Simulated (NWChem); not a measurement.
Molecule: C₂H₇AlO; SMILES [CH3][Al]([CH3])[OH]

```xyz
11

Al    -0.0034     0.0062     0.0708
C     -1.6928    -0.1181    -0.8943
H     -2.5481    -0.2060    -0.2066
H     -1.7106    -0.9894    -1.5709
H     -1.8599     0.7698    -1.5279
C      1.7392     0.1157    -0.8170
H      1.9257    -0.7906    -1.4193
H      2.5879     0.2316    -0.1245
H      1.7672     0.9639    -1.5226
O     -0.1310     0.0124     1.7791
H      0.6045     0.0712     2.3904
```
Atoms are numbered in this order, from 1.

Program: NWChem. Pople sets run with spherical d functions. STO-3G and 3-21G are far too small for this property and stand as cheap habits. All runs use the structure optimised with PBE0/def2-SVP. Field at 589 nm.

| level | isotropic polarisability (bohr³) | anisotropy (bohr³) |
|---|---|---|
| B3LYP/STO-3G | 24.8 | 13.7 |
| B3LYP/6-31G* | 46.7 | 12.2 |
| B3LYP/def2-SVP | 47.9 | 13.1 |
| B3LYP/def2-SVPD | … | … |
| B3LYP/aug-cc-pVDZ | 59.5 | 16.5 |

Problem. Some entries are withheld; supply them.

Solution. 
- B3LYP/def2-SVPD, isotropic polarisability (bohr³): 58.1
- B3LYP/def2-SVPD, anisotropy (bohr³): 15.1
